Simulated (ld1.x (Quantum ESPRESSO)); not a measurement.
# A PAW potential for ytterbium, from input to tests

Aim: build the potential from the settings below, then test how well it stands in for the atom: other configurations, scattering, ghost states and the plane-wave cutoff that it needs.

Method: ld1.x (Quantum ESPRESSO) 7.5, PBE, scalar-relativistic.

## 1. The design

The settings as typed:

```
element                 : ytterbium (Yb, Z = 70)
type                    : PAW
frozen core             : [Kr] 4d10
valence charge          : 24
reference configuration : 4f14 5s2 5p6 5d0 6s0 6p0 (charge +2)
partial waves           : 5s (bound): rcut 1.95, rcutus 2.05 bohr; 6s (bound, empty): rcut 1.95, rcutus 2.05 bohr; 5p (bound): rcut 2.15, rcutus 2.45 bohr; 6p (bound, empty): rcut 2.15, rcutus 2.45 bohr; 5d (bound, empty): rcut 2.30, rcutus 2.95 bohr; 5d channel at 3.65 Ry: rcut 2.30, rcutus 2.95 bohr; 4f (bound): rcut 0.95, rcutus 1.25 bohr; 4f channel at 2.45 Ry: rcut 0.95, rcutus 1.25 bohr
local potential         : all-electron potential smoothed inside 1.50 bohr (lloc = -1)
core correction         : Bessel-smoothed model core inside 1.10 bohr
augmentation charge     : PSQ, inside the norm-conserving radii
```

An earlier all-electron run gives the scale for the radii.

All-electron outer shells of the reference configuration (PBE, scalar-relativistic, ld1.x):

| shell | level (eV) | outermost node (bohr) | outermost maximum (bohr) |
| --- | --- | --- | --- |
| 4p | -352.82 | 0.26 | 0.48 |
| 4d | -192.52 | 0.24 | 0.49 |
| 5s | -69.72 | 0.58 | 1.07 |
| 5p | -42.15 | 0.62 | 1.24 |
| 4f | -17.63 | – | 0.49 |
| 6s | -15.26 | 1.45 | 2.90 |
| 5d | -13.38 | 0.70 | 1.85 |
| 6p | -10.45 | 1.75 | 3.58 |

## 2. The generation run

File Yb.in:

```
 &input
   title='Yb', zed=70., rel=1, dft='PBE', iswitch=3,
   config='[Xe] 4f14 5d0 6s0 6p0',
   nld=4, rlderiv=3.20, eminld=-7.0, emaxld=5.0, deld=0.02
 /
 &inputp
   pseudotype=3, lpaw=.true., tm=.true., lloc=-1, rcloc=1.50,
   nlcc=.true., new_core_ps=.true., rcore=1.10,
   which_augfun='PSQ', rmatch_augfun_nc=.true.,
   file_pseudopw='Yb.UPF', file_wfcaegen='ae.wfc', file_wfcncgen='nc.wfc', file_beta='beta', file_chi='chi', file_wfcusgen='us.wfc'
 /
8
5S  1  0   2.00   0.00  1.95  2.05  0.0
6S  2  0   0.00   0.00  1.95  2.05  0.0
5P  2  1   6.00   0.00  2.15  2.45  0.0
6P  3  1   0.00   0.00  2.15  2.45  0.0
5D  3  2   0.00   0.00  2.30  2.95  0.0
5D  3  2   0.00   3.65  2.30  2.95  0.0
4F  4  3  14.00   0.00  0.95  1.25  0.0
4F  4  3   0.00   2.45  0.95  1.25  0.0
 &test
   configts(1)='4f14 5s2 5p6 5d0 6s0 6p0'
 /
```

Started as:

```sh
$ ld1.x < Yb.in > Yb.out
```

Output in Yb.out (without the banner and most projector matrices):

```text
     Program LD1 v.7.5
     --------------------------- All-electron run ----------------------------

     Yb
     scalar relativistic calculation

     atomic number is 70.00
     dft =PBE   lsd =0 sic =0 latt =0  beta=0.20 tr2=1.0E-14
     Exchange-correlation= PBE
                           (   1   4   3   4   0   0   0)
     mesh =1269 r(mesh) =  99.63413 a.u. xmin = -7.00 dx = 0.01250
     1 Ry =  13.60569312 eV, c = 137.03599908

     n l     nl                  e(Ry)          e(Ha)          e(eV)
     1 0     1S 1( 2.00)     -4502.5656     -2251.2828    -61260.5253
     2 0     2S 1( 2.00)      -763.7302      -381.8651    -10391.0783
     2 1     2P 1( 6.00)      -673.1642      -336.5821     -9158.8653
     3 0     3S 1( 2.00)      -172.9687       -86.4843     -2353.3584
     3 1     3P 1( 6.00)      -145.6731       -72.8365     -1981.9833
     4 0     4S 1( 2.00)       -34.8882       -17.4441      -474.6777
     4 1     4P 1( 6.00)       -25.9320       -12.9660      -352.8232
     3 2     3D 1(10.00)      -112.4673       -56.2336     -1530.1955
     5 0     5S 1( 2.00)        -5.1246        -2.5623       -69.7231
     5 1     5P 1( 6.00)        -3.0981        -1.5491       -42.1518
     4 2     4D 1(10.00)       -14.1502        -7.0751      -192.5235
     4 3     4F 1(14.00)        -1.2961        -0.6480       -17.6339
     5 2     5D 1( 0.00)        -0.9834        -0.4917       -13.3801
     6 0     6S 1( 0.00)        -1.1213        -0.5606       -15.2555
     6 1     6P 1( 0.00)        -0.7682        -0.3841       -10.4523

     final scf error:  2.8E-15 reached in  35 iterations

     Etot =  -28118.238054 Ry,  -14059.119027 Ha, -382568.118120 eV

     Ekin =   30646.788537 Ry,   15323.394269 Ha,  416970.800042 eV
     Encl =  -69148.372326 Ry,  -34574.186163 Ha, -940811.533821 eV
     Eh   =   10968.309603 Ry,    5484.154802 Ha,  149231.454542 eV
     Exc  =    -584.963869 Ry,    -292.481934 Ha,   -7958.838884 eV

     normalization and overlap integrals

     s(1S/1S) =  1.000000  <r> =   0.0197  <r2> =    0.0005  r(max) =   0.0123
     s(2S/2S) =  1.000000  <r> =   0.0833  <r2> =    0.0082  r(max) =   0.0708
     s(2P/2P) =  1.000000  <r> =   0.0741  <r2> =    0.0067  r(max) =   0.0572
     s(3S/3S) =  1.000000  <r> =   0.2167  <r2> =    0.0537  r(max) =   0.1997
     s(3P/3P) =  1.000000  <r> =   0.2162  <r2> =    0.0542  r(max) =   0.1972
     s(4S/4S) =  1.000000  <r> =   0.4879  <r2> =    0.2688  r(max) =   0.4557
     s(4P/4P) =  1.000000  <r> =   0.5183  <r2> =    0.3058  r(max) =   0.4790
     s(3D/3D) =  1.000000  <r> =   0.1961  <r2> =    0.0451  r(max) =   0.1595
     s(5S/5S) =  1.000000  <r> =   1.2073  <r2> =    1.6428  r(max) =   1.0661
     s(5P/5P) =  1.000000  <r> =   1.4402  <r2> =    2.3631  r(max) =   1.2386
     s(4D/4D) =  1.000000  <r> =   0.5602  <r2> =    0.3646  r(max) =   0.4912
     s(4F/4F) =  1.000000  <r> =   0.7802  <r2> =    0.8353  r(max) =   0.4851
     s(5D/5D) =  1.000000  <r> =   2.4237  <r2> =    6.9460  r(max) =   1.8478
     s(6S/6S) =  1.000000  <r> =   3.2266  <r2> =   11.6436  r(max) =   2.8980
     s(6P/6P) =  1.000000  <r> =   4.0229  <r2> =   18.1451  r(max) =   3.5841

     ------------------------ End of All-electron run ------------------------

     --------------------- Generating PAW atomic setup --------------------

      Generating local potential from pseudized AE potential:
      Matching radius rcloc =   1.5000

      Local pseudo, rcloc= 1.494 Estimated cut-off energy=    10.78 Ry

      Computing core charge for nlcc:

       r > 1.11 : true rho core
      Core charge pseudized with two Bessel functions
      Integrated core pseudo-charge :   8.37
      Wfc-us  5S rcutus= 2.068  Estimated cut-off energy=    13.07 Ry
      Wfc-us  6S rcutus= 2.068  Estimated cut-off energy=    26.70 Ry
      Wfc-us  5P rcutus= 2.463  Estimated cut-off energy=    14.23 Ry
      Wfc-us  6P rcutus= 2.463  Estimated cut-off energy=    26.85 Ry
      Wfc-us  5D rcutus= 2.934  Estimated cut-off energy=    13.44 Ry
      Wfc-us  5D rcutus= 2.934  Estimated cut-off energy=    16.47 Ry
      Wfc-us  4F rcutus= 1.254  Estimated cut-off energy=   101.08 Ry
      Wfc-us  4F rcutus= 1.254  Estimated cut-off energy=    85.66 Ry

     Required augmentation: PSQ   radius:    2.950000

     Q pseudized with Bessel functions
     Expected ecutrho=    2335.8543 due to l1=  2   l2=  3

     Estimated PAW energy =-1010.080147 Ryd

     The PAW screened D coefficients
     8.37653     6.55361     0.00000     0.00000     0.00000     0.00000
     0.00000     0.00000
     6.55361     4.30408     0.00000     0.00000     0.00000     0.00000
     0.00000     0.00000
     0.00000     0.00000    -0.09201     1.98384     0.00000     0.00000
     0.00000     0.00000
     0.00000     0.00000     1.98384     1.99071     0.00000     0.00000
     0.00000     0.00000
     0.00000     0.00000     0.00000     0.00000    -0.13849    -0.07183
     0.00000     0.00000
     0.00000     0.00000     0.00000     0.00000    -0.07183     0.57629
     0.00000     0.00000
     0.00000     0.00000     0.00000     0.00000     0.00000     0.00000
    -3.72750    -0.57551
     0.00000     0.00000     0.00000     0.00000     0.00000     0.00000
    -0.57551     0.54779

     The PAW descreened D coefficients (US)
     4.54247     1.10307     0.00000     0.00000     0.00000     0.00000
     0.00000     0.00000
     1.10307     0.78829     0.00000     0.00000     0.00000     0.00000
     0.00000     0.00000
     0.00000     0.00000     2.96294    -0.24931     0.00000     0.00000
     0.00000     0.00000
     0.00000     0.00000    -0.24931    -4.68411     0.00000     0.00000
     0.00000     0.00000
     0.00000     0.00000     0.00000     0.00000     0.22784     1.88192
     0.00000     0.00000
     0.00000     0.00000     0.00000     0.00000     1.88192     3.99632
     0.00000     0.00000
     0.00000     0.00000     0.00000     0.00000     0.00000     0.00000
     8.47951     7.22611
     0.00000     0.00000     0.00000     0.00000     0.00000     0.00000
     7.22611     6.51619

     ------------------- End of pseudopotential generation -------------------

     [... the all-electron block is printed once more ...]


     Computing logarithmic derivative in   3.18284
     Computing logarithmic derivative in   3.18284
     Computing the partial wave expansion
     R is outside the sphere for l=    0 j= 0.00
     R is outside the sphere for l=    0 j= 0.00
     R is outside the sphere for l=    1 j= 0.00
     R is outside the sphere for l=    1 j= 0.00
     R is outside the sphere for l=    2 j= 0.00
     R is outside the sphere for l=    2 j= 0.00
     R is outside the sphere for l=    3 j= 0.00
     R is outside the sphere for l=    3 j= 0.00

     ---------------------- Testing the pseudopotential ----------------------

     Yb
     scalar relativistic calculation

     atomic number is 70.00   valence charge is 24.00
     dft = SLA  PW   PBX  PBC   lsd =0 sic =0 latt =0  beta=0.20 tr2=1.0E-14
     mesh =1269 r(mesh) =  99.63413 xmin = -7.00 dx = 0.01250

     n l     nl             e AE (Ry)        e PS (Ry)    De AE-PS (Ry)
     4 3     4F   1(14.00)       -1.29606       -1.29608        0.00002
     1 0     5S   1( 2.00)       -5.12455       -5.12457        0.00001
     2 1     5P   1( 6.00)       -3.09810       -3.09812        0.00001
     3 2     5D   1( 0.00)       -0.98342       -0.98343        0.00001
     2 0     6S   1( 0.00)       -1.12126       -1.12128        0.00002
     3 1     6P   1( 0.00)       -0.76823       -0.76831        0.00008

     eps = 6.7E-15  iter =  9

     Etot =  -28118.238054 Ry,  -14059.119027 Ha, -382568.118120 eV
     Etotps = -1010.080150 Ry,    -505.040075 Ha,  -13742.840555 eV

     Ekin =     891.295699 Ry,     445.647850 Ha,   12126.695768 eV
     Encl =   -1771.398466 Ry,    -885.699233 Ha,  -24101.103926 eV
     Ehrt =     454.986454 Ry,     227.493227 Ha,    6190.406069 eV
     Ecxc =    -584.963838 Ry,    -292.481919 Ha,   -7958.838466 eV
     (Ecc =     -19.338096 Ry,      -9.669048 Ha,    -263.108201 eV)

     ---------------------- End of pseudopotential test ----------------------
```

It took 4 s on 1 thread of Neoverse-V2, shared host. This counts the later configuration tests of the new file too.

All-electron and pseudo partial waves u(r) = r·R(r), from the program's wave files:

```csv
r (bohr),6s AE,6s PS
0.148,0.1300,0.2616
0.295,-0.1135,0.4857
0.443,-0.1674,0.6462
0.590,0.0394,0.7237
0.738,0.2331,0.7164
0.885,0.3186,0.6349
1.033,0.3044,0.4981
1.180,0.2234,0.3322
1.328,0.1057,0.1579
1.475,-0.0244,-0.0052
1.623,-0.1536,-0.1499
1.770,-0.2713,-0.2718
1.918,-0.3745,-0.3748
2.065,-0.4597,-0.4597
2.213,-0.5280,-0.5280
2.360,-0.5794,-0.5794
2.508,-0.6159,-0.6159
2.655,-0.6389,-0.6389
2.802,-0.6500,-0.6500
2.950,-0.6510,-0.6510
3.098,-0.6435,-0.6435
3.245,-0.6289,-0.6289
3.393,-0.6086,-0.6086
3.540,-0.5841,-0.5841
3.688,-0.5562,-0.5562
3.835,-0.5263,-0.5263
```

(Continued in part 2 of 2.)
